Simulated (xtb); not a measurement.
# A workflow on CH2F4Sn (SMILES [F][SnH2][C](F)(F)F), part 2 of 2

xtb 6.7.1 later snapshot.

## Step 3: An optimisation with harmonic vibrations at GFN2-xTB (ALPB ether) (run 4)

.CHRG

```
0
```

.UHF

```
0
```

struc.xyz

```xyz
8
CH2F4Sn
F     -1.54974000    -1.74250000     0.37288000
Sn     0.25931000    -1.06680000     0.17627000
C     -0.08213000     1.15820000    -0.20031000
F     -0.80535000     1.37685000    -1.30081000
F      1.07597000     1.81503000    -0.36769000
F     -0.70987000     1.74786000     0.81931000
H      0.84491000    -1.89482000    -1.18709000
H      0.96691000    -1.39382000     1.68743000
```

Started as:

```bash
xtb struc.xyz --alpb ether --ohess tight --gfn 2 | tee out.txt
```

Log, shortened:

```text
* xtb version 6.7.1
[...]
      * Solvation model:               ALPB
        Solvent                        ether
[...]
        Solvent mass                       7.4120E+01 g/mol
[...]
          :  # basis functions                  32          :
[...]
          :  # electrons                        38          :
[...]
          :  Hamiltonian                  GFN2-xTB          :
[...]
          :  net charge                          0          :
          :  unpaired electrons                  0          :
[...]
   *** convergence criteria satisfied after 15 iterations ***
[...]
   *** GEOMETRY OPTIMIZATION CONVERGED AFTER 8 ITERATIONS ***
[...]
   *** convergence criteria satisfied after 3 iterations ***
[...]
         ::                     SUMMARY                     ::
         :::::::::::::::::::::::::::::::::::::::::::::::::::::
         :: total energy             -24.191457681176 Eh    ::
         :: w/o Gsasa/hb/shift       -24.188470534175 Eh    ::
         :: gradient norm              0.000106474594 Eh/a0 ::
         :: HOMO-LUMO gap              4.484797251756 eV    ::
         ::.................................................::
         :: SCC energy               -24.231718279047 Eh    ::
         :: -> isotropic ES            0.065780778531 Eh    ::
         :: -> anisotropic ES         -0.000824472463 Eh    ::
         :: -> anisotropic XC         -0.016182217558 Eh    ::
         :: -> dispersion             -0.004078526657 Eh    ::
         :: -> Gsolv                  -0.012598595516 Eh    ::
         ::    -> Gelec               -0.009611448515 Eh    ::
         ::    -> Gsasa               -0.006821333125 Eh    ::
         ::    -> Ghb                 -0.001119251453 Eh    ::
         ::    -> Gshift               0.004953437577 Eh    ::
[...]
        19        2.0000           -0.4596236             -12.5070 (HOMO)
        20                         -0.2948104              -8.0222 (LUMO)
[...]
molecular dipole:
                 x           y           z       tot (Debye)
 q only:        1.705      -1.536       0.196
   full:        1.842      -1.149       0.121       5.527
molecular quadrupole (traceless):
[...]
          | TOTAL ENERGY              -24.191457681890 Eh   |
          | TOTAL ENTHALPY            -24.157955532005 Eh   |
          | TOTAL FREE ENERGY         -24.202762173823 Eh   |
          | GRADIENT NORM               0.000106467239 Eh/α |
[...]
```

Standard error:

```text
normal termination of xtb
```

It also wrote vibspectrum:

```text
$vibrational spectrum
#  mode     symmetry     wave number   IR intensity    selection rules
#                         cm**(-1)      (km*mol⁻¹)        IR
     1                      -0.00         0.00000          -
     2                      -0.00         0.00000          -
     3                      -0.00         0.00000          -
     4                       0.00         0.00000          -
     5                       0.00         0.00000          -
     6                       0.00         0.00000          -
     7        a              3.10         7.01470         YES
     8        a             82.57        11.59920         YES
     9        a            149.27         1.72370         YES
    10        a            182.13         0.00589         NO
    11        a            219.91        47.19677         YES
    12        a            345.30        70.17078         YES
    13        a            378.40         1.21381         YES
    14        a            396.95       128.27824         YES
    15        a            455.22        38.42623         YES
    16        a            468.18         0.60189         YES
    17        a            473.26        58.38127         YES
    18        a            520.72       258.56912         YES
    19        a            625.19         4.82595         YES
    20        a           1007.48       280.44461         YES
    21        a           1030.38       231.21737         YES
    22        a           1060.70       400.44817         YES
    23        a           1479.81       135.50075         YES
    24        a           1670.18       546.46112         YES
$end
```

It also wrote xtbopt.xyz:

```text
8
 energy: -24.191457681176 gnorm: 0.000106474594 xtb: 6.7.1
F           -1.55224473803699       -1.69018629924157        0.36013327490334
Sn           0.30784175108702       -1.09357769693513        0.17756866174997
C           -0.07039547153477        1.13372979142206       -0.19609350037966
F           -0.81163816683533        1.35087874917461       -1.29329215466202
F            1.06490024314598        1.83785523824183       -0.37390625280724
F           -0.70919223298058        1.72139665484253        0.82727466640542
H            0.82600056624510       -1.88966630103873       -1.21737469682404
H            0.94473804887467       -1.37043013653541        1.71568000157934
```

Wall time 0.19 s (1 thread of Arm Neoverse V2, shared host).

## Step 4: Results

This closing draws on all 2 parts.

```
                                       quantity          value
       run 1, GFN2-xTB: total energy at the end   -24.19145 Eh
                 run 1, GFN2-xTB: dipole moment         5.42 D
                   run 1, GFN2-xTB: HOMO energy      -12.51 eV
                   run 1, GFN2-xTB: LUMO energy       -8.04 eV
                 run 1, GFN2-xTB: HOMO–LUMO gap        4.47 eV
             run 1, GFN2-xTB: dispersion energy  -10.68 kJ/mol
    run 1, GFN2-xTB: solvent term in the energy   -32.7 kJ/mol
run 1, GFN2-xTB: mean polarisability (D4 model)     60.4 bohr³
       run 4, GFN2-xTB: total energy at the end   -24.19146 Eh
                 run 4, GFN2-xTB: dipole moment         5.53 D
                   run 4, GFN2-xTB: LUMO energy       -8.02 eV
                 run 4, GFN2-xTB: HOMO–LUMO gap        4.48 eV
             run 4, GFN2-xTB: dispersion energy  -10.71 kJ/mol
    run 4, GFN2-xTB: solvent term in the energy   -33.1 kJ/mol
    run 4, GFN2-xTB: lowest harmonic wavenumber         3 cm⁻¹
   run 4, GFN2-xTB: highest harmonic wavenumber      1670 cm⁻¹
             run 4, GFN2-xTB: zero-point energy    63.1 kJ/mol
```

All 18 modes (run 4, GFN2-xTB) are real, though the softest (3 cm⁻¹) is within numerical noise.
